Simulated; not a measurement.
# LiHfO2: what a guessed cell relaxes into

The task: take a trial cell of LiHfO2 to zero force and stress.

Method: DFT PBE, scalar-relativistic, plane waves, PAW.

### 1 The starting structure

It takes space group P4mm (No. 99, tetragonal). Conventional cell: a = 2.416 Å, b = 2.416 Å, c = 8.070 Å, α = 90.00°, β = 90.00°, γ = 90.00°. Around Li (site symmetry 4mm) lie 4 Li at 2.42 Å and 4 O at 2.45 Å. Around Hf (site symmetry 4mm) lie 4 O at 2.09 Å. Around O (site symmetry 4mm) lie 4 O at 2.42 Å and 4 Li at 2.45 Å. O (site symmetry 4mm) has 4 Hf at 2.09 Å as nearest neighbours.

Structure file:

```cif
data_structure
_symmetry_space_group_name_H-M 'P4mm'
_symmetry_Int_Tables_number 99
_cell_length_a 2.4162
_cell_length_b 2.4162
_cell_length_c 8.0703
_cell_angle_alpha 90.000
_cell_angle_beta 90.000
_cell_angle_gamma 90.000
_cell_volume 47.11
loop_
_atom_site_label
_atom_site_type_symbol
_atom_site_symmetry_multiplicity
_atom_site_Wyckoff_symbol
_atom_site_fract_x
_atom_site_fract_y
_atom_site_fract_z
_atom_site_occupancy
Li1 Li 1 b 0.50000 0.50000 0.48495 1
Hf1 Hf 1 a 0.00000 0.00000 0.76503 1
O1 O 1 a 0.00000 0.00000 0.26715 1
O2 O 1 b 0.50000 0.50000 0.91518 1
```

A structure generator made this guess: random cell by space group and Wyckoff sites (P4mm, No. 99). Its size is a rough estimate.

### 2 Probe: one point on a coarse mesh

Contents of input.yaml:

```yaml
crystal:
  lattice:
    - [2.41616391, 0.0, 0.0]
    - [0.0, 2.41616391, 0.0]
    - [0.0, 0.0, 8.07032537]
  atoms:
    - { symbol: Li, position: [0.5, 0.5, 0.48495357] }
    - { symbol: Hf, position: [0.0, 0.0, 0.76503133] }
    - { symbol: O, position: [0.0, 0.0, 0.26714735] }
    - { symbol: O, position: [0.5, 0.5, 0.91517569] }
basis:
  ecutwfc: 420
kpoints:
  mp_grid: { grid: [8, 8, 2] }
hamiltonian:
  xc: pbe
scf:
  occupations: { method: gaussian, width: 0.1 }
  lower_state_search: "off"
output:
  forces: true
  stress: true
  eigenvalues: true
```

Run with:

```bash
> dft run input.yaml --threads 1 --pin off --max-ram 2560MiB --backend cpu --events-out ev --progress --plain --runs-dir out
```

The program printed (excerpt; [...] marks lines left out):

```text
[...]
SCF converged after 8 iterations
Free energy (F): -17055.183640 eV
[...]
E sigma→0 (E₀):  -17055.178926 eV
Entropy (-TS):   -0.009428 eV (-2.357 meV/atom)
Fermi energy:    10.872014 eV
[...]
--- Forces (eV/Å), atoms counted from 1 ---
  atom   1  Li     0.00000000     0.00000000    -3.60688833
  atom   2  Hf     0.00000000     0.00000000     3.66921619
  atom   3  O      0.00000000     0.00000000     1.75806921
  atom   4  O     -0.00000000     0.00000000    -1.81999557
[...]
--- Stress (GPa, compression-positive) ---
       58.543025       0.000000      -0.000000
        0.000000      58.543025       0.000000
       -0.000000       0.000000      -3.773777
  P = ⅓ Tr σ = 37.7708 GPa (377.708 kbar)
--- Band table (eV; the first three rows and the last of 30) ---
  k-point 0: bands = ["-51.3379", "-34.1455", "-20.3687", "-18.2354", "-18.2354", "-8.5829", "-6.2580", "-0.8473", "-0.7770", "-0.7770", "-0.7418", "-0.5842", "-0.5348", "-0.5348", "3.8620", "7.2390", "7.6278", "8.4882", "8.4882", "8.6902", "11.5863", "11.5863", "11.9815", "17.5062", "19.3883"]
[...]
```

Wall time 4.1 s (1 thread of Intel Xeon Platinum 8259CL at 2.50GHz (Skylake/Cascade Lake), shared host); peak memory 0.36 GiB.

From the probe: pressure 37.8 GPa, largest force 3.67 eV/Å, gap on this mesh none (metal). A guess like this is first relaxed loosely on the coarse mesh.

### 3 Coarse relaxation

input.yaml: that of step 2 with these lines changed.

```diff
@@ -23 +23,6 @@
   eigenvalues: true
+relax:
+  adjacent_minimum: "off"
+  f_tol: 0.04
+  max_steps: 70
+  cell: { stress_tol: 0.4 }
```

Run with:

```bash
> dft run input.yaml --threads 1 --pin off --max-ram 2560MiB --backend cpu --events-out ev --progress --plain --runs-dir out
```

The program printed:

```text
Warning: RAYON_NUM_THREADS=1 ignored (pool sized by the plan → 1); use --threads N
Engine: dft, x86_64-unknown-linux-gnu
Pseudopotentials: kind: paw
Pseudopotential: Li, paw, valence charge 3, recommended cutoff 420 eV (normal), Li.paw
Pseudopotential: Hf, paw, valence charge 26, recommended cutoff 420 eV (normal), Hf.paw
Pseudopotential: O, paw, valence charge 6, recommended cutoff 420 eV (normal), O.paw
Functional definition: PBE
  parameter kappa = 0.804
  parameter beta = 0.06672455060314922
  exchange = pbe_x(kappa = kappa, mu = beta*pi^2/3)
  correlation = pbe_c(beta = beta)
Crystal: 4 atoms, lattice volume = 47.113 Å³
Basis set: ecut = 420 eV, 915 PW (Γ), exchange–correlation on 36×36×108 points (8 copies of the dense FFT grid, shifted against one another)
Bands: 25, of which v1, the nominal top of the filled ones, is band 21 counted from 1 (20 counted from 0)
Symmetry: 8 space group operations
Space group: P4mm (ITA 99), of the structure as read, at distance tolerance 3.6e-5 Å
k-points: 30 of 128
Non-local potential: Li, projectors of the file, l = 0: 3, l = 1: 2, l = 2: 1
Non-local potential: Hf, projectors of the file, l = 0: 3, l = 1: 2, l = 2: 2, l = 3: 3
Non-local potential: O, projectors of the file, l = 0: 2, l = 1: 2, l = 2: 1
PAW form: soft (Blöchl's): semilocal exchange-correlation on the pseudo side does not see the compensation charge
PAW one-centre angular grid: Li, 110 points (default); XC on 64 Gauss nodes
PAW one-centre angular grid: Hf, 590 points (default); XC on 64 Gauss nodes
PAW one-centre angular grid: O, 110 points (default); XC on 64 Gauss nodes
Initial density: superposition of atomic densities (neutral atoms: chi_scale 0, normalization atom), corrected by the library's trained network
Initial wavefunctions: pseudopotential atomic-orbital guess
Functional: x = pbe(κ = 0.804, μ = 0.2195149727645171), c = pbe(β = 0.06672455060314922)
SCF iter   1: F=—  HF=-17055.273679 eV  |F-HF|=—  |Δ(HF+E_count)|=         —  Δρ=2.22e-2  dr2=8.54e-1  ethr=1.77e-3  ⟨swp⟩=6.0  Hψ=3086  notcnv=0
preconditioner: auto → LDOS  [metal: Δε(μ)=0.037 eV  Ē_g=15.964 eV  σ=0.100 eV  W_gap=0.21  n_scr=10 (ndim 8)  ℏωp=32.9 eV  f_vac=0.113  D(μ)=3.16/eV (n_scr^D=28)  β→1.0]
SCF iter   2: F=—  HF=-17055.215698 eV  |F-HF|=—  |Δ(HF+E_count)|=   5.80e-2  Δρ=1.63e-2  dr2=1.95e-1  ethr=1.77e-3  ⟨swp⟩=3.3  Hψ=1445  notcnv=0  defer=6
SCF iter   3: F=—  HF=-17055.186956 eV  |F-HF|=—  |Δ(HF+E_count)|=   2.87e-2  Δρ=4.41e-3  dr2=1.95e-2  ethr=4.76e-4  ⟨swp⟩=2.8  Hψ=1489  notcnv=0  defer=6
SCF iter   4: F=—  HF=-17055.183722 eV  |F-HF|=—  |Δ(HF+E_count)|=   3.23e-3  Δρ=9.62e-4  dr2=9.08e-4  ethr=4.75e-5  ⟨swp⟩=2.1  Hψ=1375  notcnv=0  defer=6
SCF iter   5: F=—  HF=-17055.183720 eV  |F-HF|=—  |Δ(HF+E_count)|=   1.98e-6  Δρ=3.56e-4  dr2=7.93e-5  ethr=2.21e-6  ⟨swp⟩=2.3  Hψ=1281  notcnv=0  defer=6
SCF iter   6: F=—  HF=-17055.183639 eV  |F-HF|=—  |Δ(HF+E_count)|=   8.13e-5  Δρ=1.06e-4  dr2=3.12e-6  ethr=1.94e-7  ⟨swp⟩=2.0  Hψ=1331  notcnv=0  defer=6
SCF iter   7: F=—  HF=-17055.183640 eV  |F-HF|=—  |Δ(HF+E_count)|=   1.09e-6  Δρ=3.35e-5  dr2=3.99e-7  ethr=7.61e-9  ⟨swp⟩=2.1  Hψ=1356  notcnv=0  defer=6
SCF iter   8: F=-17055.183640 eV  HF=-17055.183640 eV  |F-HF|=8.00e-10  |Δ(HF+E_count)|=   2.03e-7  Δρ=1.20e-5  dr2=5.81e-8  ethr=2.44e-10  ⟨swp⟩=7.6  Hψ=3899  notcnv=0
SCF 1 converged in 8 iterations: F = -17055.183640 eV  dr2 = 5.81e-8
relax step   1: F+E_penalty+E_count = -17055.18364041 eV  Δ(F+E_penalty+E_count) = +0.000e0 eV  max|allowed force component| = 3.669e0 eV/Å  Δτ_max = 0.0000 Å  P = +37.771 GPa  Ω = 47.113 Å³  (8 SCF iters, dr2 threshold 1.00e-7 eV, accepted)
[... from here on, the SCF cycles and remarks between the steps are left out ...]
relax step   2: F+E_penalty+E_count = -17057.40437417 eV  Δ(F+E_penalty+E_count) = -2.221e0 eV  max|allowed force component| = 2.478e0 eV/Å  Δτ_max = 0.1441 Å  P = +20.505 GPa  Ω = 51.866 Å³  energy of the carried Pulay correction = -1.693e-2 eV  (13 SCF iters, dr2 threshold 4.00e-7 eV, accepted)
relax step   3: F+E_penalty+E_count = -17058.93315553 eV  Δ(F+E_penalty+E_count) = -1.529e0 eV  max|allowed force component| = 1.772e0 eV/Å  Δτ_max = 0.1567 Å  P = +9.556 GPa  Ω = 55.570 Å³  energy of the carried Pulay correction = -2.905e-2 eV  (14 SCF iters, dr2 threshold 4.00e-7 eV, accepted)
relax step   4: F+E_penalty+E_count = -17059.89890487 eV  Δ(F+E_penalty+E_count) = -9.657e-1 eV  max|allowed force component| = 1.346e0 eV/Å  Δτ_max = 0.1950 Å  P = +1.396 GPa  Ω = 58.097 Å³  energy of the carried Pulay correction = -3.683e-2 eV  (13 SCF iters, dr2 threshold 4.00e-7 eV, accepted)
relax step   5: F+E_penalty+E_count = -17060.62614131 eV  Δ(F+E_penalty+E_count) = -7.272e-1 eV  max|allowed force component| = 1.691e0 eV/Å  Δτ_max = 0.1893 Å  P = -5.600 GPa  Ω = 58.593 Å³  energy of the carried Pulay correction = -3.831e-2 eV  (11 SCF iters, dr2 threshold 4.00e-7 eV, accepted)
relax step   6: F+E_penalty+E_count = -17061.32725014 eV  Δ(F+E_penalty+E_count) = -7.011e-1 eV  max|allowed force component| = 2.378e0 eV/Å  Δτ_max = 0.1613 Å  P = -9.738 GPa  Ω = 57.045 Å³  energy of the carried Pulay correction = -3.363e-2 eV  (9 SCF iters, dr2 threshold 4.00e-7 eV, accepted)
relax step   7: F+E_penalty+E_count = -17062.28281090 eV  Δ(F+E_penalty+E_count) = -9.556e-1 eV  max|allowed force component| = 3.434e0 eV/Å  Δτ_max = 0.1473 Å  P = -13.331 GPa  Ω = 54.876 Å³  energy of the carried Pulay correction = -2.684e-2 eV  (8 SCF iters, dr2 threshold 4.00e-7 eV, accepted)
relax step   8: F+E_penalty+E_count = -17063.45475615 eV  Δ(F+E_penalty+E_count) = -1.172e0 eV  max|allowed force component| = 3.734e0 eV/Å  Δτ_max = 0.1445 Å  P = -13.322 GPa  Ω = 52.019 Å³  energy of the carried Pulay correction = -1.745e-2 eV  (9 SCF iters, dr2 threshold 4.00e-7 eV, accepted)
relax step   9: F+E_penalty+E_count = -17064.40461730 eV  Δ(F+E_penalty+E_count) = -9.499e-1 eV  max|allowed force component| = 1.774e0 eV/Å  Δτ_max = 0.1570 Å  P = -5.818 GPa  Ω = 48.900 Å³  energy of the carried Pulay correction = -6.561e-3 eV  (8 SCF iters, dr2 threshold 4.00e-7 eV, accepted)
relax step  10: F+E_penalty+E_count = -17064.41192487 eV  Δ(F+E_penalty+E_count) = -7.308e-3 eV  max|allowed force component| = 2.980e0 eV/Å  Δτ_max = 0.1916 Å  P = +4.416 GPa  Ω = 47.017 Å³  energy of the carried Pulay correction = +3.619e-4 eV  (8 SCF iters, dr2 threshold 4.00e-7 eV, accepted)
relax step  11: F+E_penalty+E_count = -17064.56149973 eV  Δ(F+E_penalty+E_count) = -1.496e-1 eV  max|allowed force component| = 9.922e-1 eV/Å  Δτ_max = 0.2000 Å  P = +8.716 GPa  Ω = 44.875 Å³  energy of the carried Pulay correction = +8.581e-3 eV  (8 SCF iters, dr2 threshold 4.00e-7 eV, accepted)
relax step  12: F+E_penalty+E_count = -17064.58925842 eV  Δ(F+E_penalty+E_count) = -2.776e-2 eV  max|allowed force component| = 1.555e0 eV/Å  Δτ_max = 0.1861 Å  P = -9.110 GPa  Ω = 46.997 Å³  energy of the carried Pulay correction = +4.349e-4 eV  (8 SCF iters, dr2 threshold 4.00e-7 eV, accepted)
relax step  13: F+E_penalty+E_count = -17064.69103434 eV  Δ(F+E_penalty+E_count) = -1.018e-1 eV  max|allowed force component| = 5.825e-1 eV/Å  Δτ_max = 0.1436 Å  P = -2.757 GPa  Ω = 45.458 Å³  energy of the carried Pulay correction = +6.305e-3 eV  (8 SCF iters, dr2 threshold 4.00e-7 eV, accepted)
relax step  14: F+E_penalty+E_count = -17064.72069822 eV  Δ(F+E_penalty+E_count) = -2.966e-2 eV  max|allowed force component| = 2.255e-1 eV/Å  Δτ_max = 0.1298 Å  P = +0.237 GPa  Ω = 43.977 Å³  energy of the carried Pulay correction = +1.214e-2 eV  (7 SCF iters, dr2 threshold 4.00e-7 eV, accepted)
relax step  15: F+E_penalty+E_count = -17064.72325167 eV  Δ(F+E_penalty+E_count) = -2.553e-3 eV  max|allowed force component| = 6.892e-2 eV/Å  Δτ_max = 0.0515 Å  P = -0.347 GPa  Ω = 44.451 Å³  energy of the carried Pulay correction = +1.025e-2 eV  (6 SCF iters, dr2 threshold 4.00e-7 eV, accepted)
relax step  16: F+E_penalty+E_count = -17064.72532014 eV  Δ(F+E_penalty+E_count) = -2.068e-3 eV  max|allowed force component| = 3.150e-2 eV/Å  Δτ_max = 0.0147 Å  P = -0.143 GPa  Ω = 44.219 Å³  energy of the carried Pulay correction = +1.117e-2 eV  (5 SCF iters, dr2 threshold 4.00e-7 eV, accepted)
relax step  17: F+E_penalty+E_count = -17065.10913634 eV  Δ(F+E_penalty+E_count) = -3.838e-1 eV  max|allowed force component| = 3.095e-2 eV/Å  Δτ_max = 0.0000 Å  P = +8.167 GPa  Ω = 44.219 Å³  stress off target by 1.22e1 GPa  SCF on the basis re-selected at this cell (its energy is not comparable with the rows above)  (8 SCF iters)
relax step  18: F+E_penalty+E_count = -17065.21624287 eV  Δ(F+E_penalty+E_count) = -1.071e-1 eV  max|allowed force component| = 1.106e-1 eV/Å  Δτ_max = 0.0397 Å  P = +2.984 GPa  Ω = 45.231 Å³  energy of the carried Pulay correction = -4.076e-3 eV  (8 SCF iters, dr2 threshold 4.00e-7 eV, accepted)
relax step  19: F+E_penalty+E_count = -17065.25226995 eV  Δ(F+E_penalty+E_count) = -3.603e-2 eV  max|allowed force component| = 2.280e-1 eV/Å  Δτ_max = 0.0424 Å  P = +0.426 GPa  Ω = 45.706 Å³  energy of the carried Pulay correction = -6.183e-3 eV  (7 SCF iters, dr2 threshold 4.00e-7 eV, accepted)
relax step  20: F+E_penalty+E_count = -17065.28067798 eV  Δ(F+E_penalty+E_count) = -2.841e-2 eV  max|allowed force component| = 7.126e-1 eV/Å  Δτ_max = 0.0617 Å  P = -0.614 GPa  Ω = 45.304 Å³  energy of the carried Pulay correction = -5.286e-3 eV  (7 SCF iters, dr2 threshold 4.00e-7 eV, accepted)
relax step  21: F+E_penalty+E_count = -17065.37739916 eV  Δ(F+E_penalty+E_count) = -9.672e-2 eV  max|allowed force component| = 2.465e0 eV/Å  Δτ_max = 0.0812 Å  P = -1.305 GPa  Ω = 44.228 Å³  energy of the carried Pulay correction = -2.063e-3 eV  (9 SCF iters, dr2 threshold 4.00e-7 eV, accepted)
relax step  22: F+E_penalty+E_count = -17065.72585938 eV  Δ(F+E_penalty+E_count) = -3.485e-1 eV  max|allowed force component| = 2.796e0 eV/Å  Δτ_max = 0.1948 Å  P = -0.533 GPa  Ω = 42.407 Å³  energy of the carried Pulay correction = +3.712e-3 eV  (10 SCF iters, dr2 threshold 4.00e-7 eV, accepted)
relax step  23: F+E_penalty+E_count = -17065.89952877 eV  Δ(F+E_penalty+E_count) = -1.737e-1 eV  max|allowed force component| = 3.640e-1 eV/Å  Δτ_max = 0.1949 Å  P = -11.659 GPa  Ω = 43.927 Å³  energy of the carried Pulay correction = -1.554e-3 eV  (7 SCF iters, dr2 threshold 4.00e-7 eV, accepted)
relax step  24: F+E_penalty+E_count = -17066.04180375 eV  Δ(F+E_penalty+E_count) = -1.423e-1 eV  max|allowed force component| = 2.081e-2 eV/Å  Δτ_max = 0.1412 Å  P = +6.923 GPa  Ω = 39.799 Å³  energy of the carried Pulay correction = +1.397e-2 eV  (9 SCF iters, dr2 threshold 4.00e-7 eV, accepted)
relax step  25: F+E_penalty+E_count = -17066.06464253 eV  Δ(F+E_penalty+E_count) = -2.284e-2 eV  max|allowed force component| = 1.208e-2 eV/Å  Δτ_max = 0.0039 Å  P = -0.053 GPa  Ω = 41.131 Å³  energy of the carried Pulay correction = +8.681e-3 eV  (6 SCF iters, dr2 threshold 4.00e-7 eV, accepted)
relax step  26: F+E_penalty+E_count = -17066.06485044 eV  Δ(F+E_penalty+E_count) = -2.079e-4 eV  max|allowed force component| = 9.045e-4 eV/Å  Δτ_max = 0.0032 Å  P = -0.012 GPa  Ω = 41.115 Å³  energy of the carried Pulay correction = +8.757e-3 eV  (6 SCF iters, dr2 threshold 4.00e-7 eV, accepted)
relax step  27: F+E_penalty+E_count = -17066.09227114 eV  Δ(F+E_penalty+E_count) = -2.742e-2 eV  max|allowed force component| = 9.086e-4 eV/Å  Δτ_max = 0.0000 Å  P = +0.883 GPa  Ω = 41.115 Å³  stress off target by 1.50e0 GPa  SCF on the basis re-selected at this cell (its energy is not comparable with the rows above)  (6 SCF iters)
relax step  28: F+E_penalty+E_count = -17066.09282689 eV  Δ(F+E_penalty+E_count) = -5.558e-4 eV  max|allowed force component| = 4.001e-3 eV/Å  Δτ_max = 0.0011 Å  P = +0.092 GPa  Ω = 41.308 Å³  energy of the carried Pulay correction = -7.613e-4 eV  (6 SCF iters, dr2 threshold 4.00e-7 eV, accepted)
relax step  29: F+E_penalty+E_count = -17066.09376637 eV  Δ(F+E_penalty+E_count) = -9.395e-4 eV  max|allowed force component| = 4.031e-3 eV/Å  Δτ_max = 0.0000 Å  P = +0.122 GPa  Ω = 41.308 Å³  stress off target by 1.86e-1 GPa  SCF on the basis re-selected at this cell (its energy is not comparable with the rows above)  (6 SCF iters)
basis re-selected at this cell: Δ(F+E_penalty+E_count) = -9.395e-4 eV, ΔP = +0.030 GPa vs the last step (what re-selecting the basis moved, of the pressure what is left beyond the Pulay correction that the steps carried, after the strain that the cell walked since its last selection, with what the two solves' SCF thresholds leave and, on support functions, any second-order correction that the steps lacked; it is no measure of the basis error at this ecutwfc). This SCF's stress stands 1.86e-1 GPa from its target on what of the cell is left free (relax.cell.stress_tol is 4.00e-1 GPa) and its largest allowed force component is 4.03e-3 eV/Å (relax.f_tol is 4.00e-2 eV/Å): within both
SCF converged after 6 iterations
Free energy (F): -17066.093766 eV
Harris-Foulkes:  -17066.093766 eV  (|F-HF|=7.28e-12)
Internal energy: -17066.088296 eV  (E = F + TS)
E sigma→0 (E₀):  -17066.091031 eV
Entropy (-TS):   -0.005470 eV (-1.368 meV/atom)
Fermi energy:    16.398161 eV
--- Per-component energies (eV) ---
  E_band       = -86.992825
  E_kinetic    = 798.253889
  E_local      = -6591.783886  (includes V_loc(G=0)·N_el)
  E_nonlocal   = -1181.105579
  E_hartree    = 3008.333327
  E_xc         = -459.612216
  E_vxc        = -470.298719  (∫ρ·V_xc dr)
  E_paw        = -7264.119491  (= ΣΔE_a)
  E_vpaw       = 1341.270019  (= ΣTr[D̂ρ^β])
  E_aug_tail   = 0.004879  (compensation charges beyond the density's cutoff)
  E_ewald      = -5376.059219
  E_smearing   = -0.005470  (= −TS)
  E_closure    = 0.000000  (closes the sum)
  Σ components = -17066.093766   (vs F -17066.093766, Δ=0.00e0)
--- Forces (eV/Å), atoms counted from 1 ---
  atom   1  Li    -0.00000000    -0.00000000     0.00403336
  atom   2  Hf     0.00000000     0.00000000    -0.00280736
  atom   3  O      0.00000000     0.00000000    -0.00083416
  atom   4  O      0.00000000     0.00000000    -0.00038158
  max |Σ_I F_I| component: 1.02e-5 eV/Å
--- Stress (GPa, compression-positive) ---
        0.186006      -0.000000       0.000000
       -0.000000       0.186006       0.000000
        0.000000       0.000000      -0.006183
  P = ⅓ Tr σ = 0.1219 GPa (1.219 kbar)
--- Band table (eV; the first three rows and the last of 30) ---
  k-point 0: bands = ["-46.9640", "-30.6957", "-15.8054", "-15.5113", "-15.5113", "-5.4148", "-3.7168", "3.1082", "3.1161", "3.1161", "3.1800", "3.1883", "3.2109", "3.2109", "9.0493", "10.4278", "10.4278", "12.0580", "12.1191", "12.1191", "13.4887", "16.9535", "18.3267", "18.3267", "19.2358"]
  k-point 1: bands = ["-46.9635", "-30.6956", "-15.9201", "-15.5085", "-15.5085", "-5.3788", "-2.9999", "3.1191", "3.1191", "3.1789", "3.1849", "3.1880", "3.2187", "3.2187", "8.5586", "9.7202", "10.5446", "10.5446", "11.4038", "11.4038", "13.6122", "17.6866", "19.2665", "19.9226", "19.9226"]
  k-point 2: bands = ["-46.9599", "-30.6948", "-15.7967", "-15.6240", "-15.4987", "-5.2420", "-3.6967", "3.1118", "3.1243", "3.1269", "3.1830", "3.1869", "3.2026", "3.2129", "9.0309", "9.7371", "10.0727", "11.7696", "11.9989", "12.1209", "14.1826", "17.6417", "18.1607", "18.4041", "19.9079"]
  k-point 29: bands = ["-46.9092", "-30.6832", "-15.9884", "-15.9884", "-15.7990", "-5.1287", "-2.5974", "3.1430", "3.1496", "3.1496", "3.2061", "3.2061", "3.2226", "3.2516", "9.1817", "9.3629", "9.3629", "9.7570", "9.7570", "10.1772", "17.9385", "17.9385", "20.3652", "21.7788", "23.0059"]
--- Relaxed structure (26 steps of the walk, 26 accepted, 3 SCFs on fresh bases) ---
  F+E_penalty+E_count = -17066.09376637 eV   max|allowed force component| = 4.031e-3 eV/Å   (the final SCF, on the basis selected at the relaxed cell)
  cell:  # Å, volume = 41.3076 Å³
    - [3.1235890606317813, -1.803766447376153e-33, -3.4537295949983566e-32]
    - [-1.803766447376153e-33, 3.1235890606317813, 0.0]
    - [-1.1535939865782976e-31, 0.0, 4.2337172442372015]
  atoms:
    - { symbol: Li, position: [0.5, 0.5, 0.35790687723869263] }
    - { symbol: Hf, position: [-2.6005464354292746e-33, -6.325318765938314e-81, 0.858137458211118] }
    - { symbol: O, position: [4.573374765754931e-33, -1.0542197943230523e-81, 0.35812511905369365] }
    - { symbol: O, position: [0.5, 0.5, 0.858138485496496] }
```

Wall time 2.4 min (1 thread of Intel Xeon Platinum 8259CL at 2.50GHz (Skylake/Cascade Lake), shared host); peak memory 0.43 GiB.

Step by step:

```csv
step,energy from step 1 (eV/cell),largest force component (eV/Å),pressure (GPa),volume (Å³)
1,0.0000,3.6691,37.77,47.11
2,-2.2207,2.4777,20.50,51.87
3,-3.7495,1.7715,9.56,55.57
4,-4.7153,1.3459,1.40,58.10
5,-5.4425,1.6915,-5.60,58.59
6,-6.1436,2.3782,-9.74,57.04
7,-7.0992,3.4338,-13.33,54.88
8,-8.2711,3.7340,-13.32,52.02
9,-9.2210,1.7741,-5.82,48.90
10,-9.2283,2.9803,4.42,47.02
11,-9.3779,0.9922,8.72,44.87
12,-9.4056,1.5553,-9.11,47.00
13,-9.5074,0.5825,-2.76,45.46
14,-9.5371,0.2255,0.24,43.98
15,-9.5396,0.0689,-0.35,44.45
16,-9.5417,0.0315,-0.14,44.22
17,-9.9255,0.0310,8.17,44.22
18,-10.0326,0.1106,2.98,45.23
19,-10.0686,0.2280,0.43,45.71
20,-10.0970,0.7126,-0.61,45.30
21,-10.1938,2.4654,-1.31,44.23
22,-10.5422,2.7956,-0.53,42.41
23,-10.7159,0.3640,-11.66,43.93
24,-10.8582,0.0208,6.92,39.80
25,-10.8810,0.0121,-0.05,41.13
26,-10.8812,0.0009,-0.01,41.12
27,-10.9086,0.0009,0.88,41.12
28,-10.9092,0.0040,0.09,41.31
29,-10.9101,0.0040,0.12,41.31
```

Step 1 is the start. Steps 17, 27, 29 each repeat the geometry before them on a plane-wave basis chosen anew, so the energy can jump there without any move.

|  | before | after | change |
| --- | --- | --- | --- |
| a (Å) | 2.416 | 3.124 | +29.3 % |
| b (Å) | 2.416 | 3.124 | +29.3 % |
| c (Å) | 8.070 | 4.234 | -47.5 % |
| volume (Å³/atom) | 11.78 | 10.33 | -12.3 % |
| shortest distance (Å) | 2.095 | 2.116 | +1.0 % |
| space group (0.01 Å) | P4mm | P4/mmm | changed |

Forces and stress were held to the start's 8 operations: a distortion of lower symmetry was not tested.

[end of part 1 of 2]
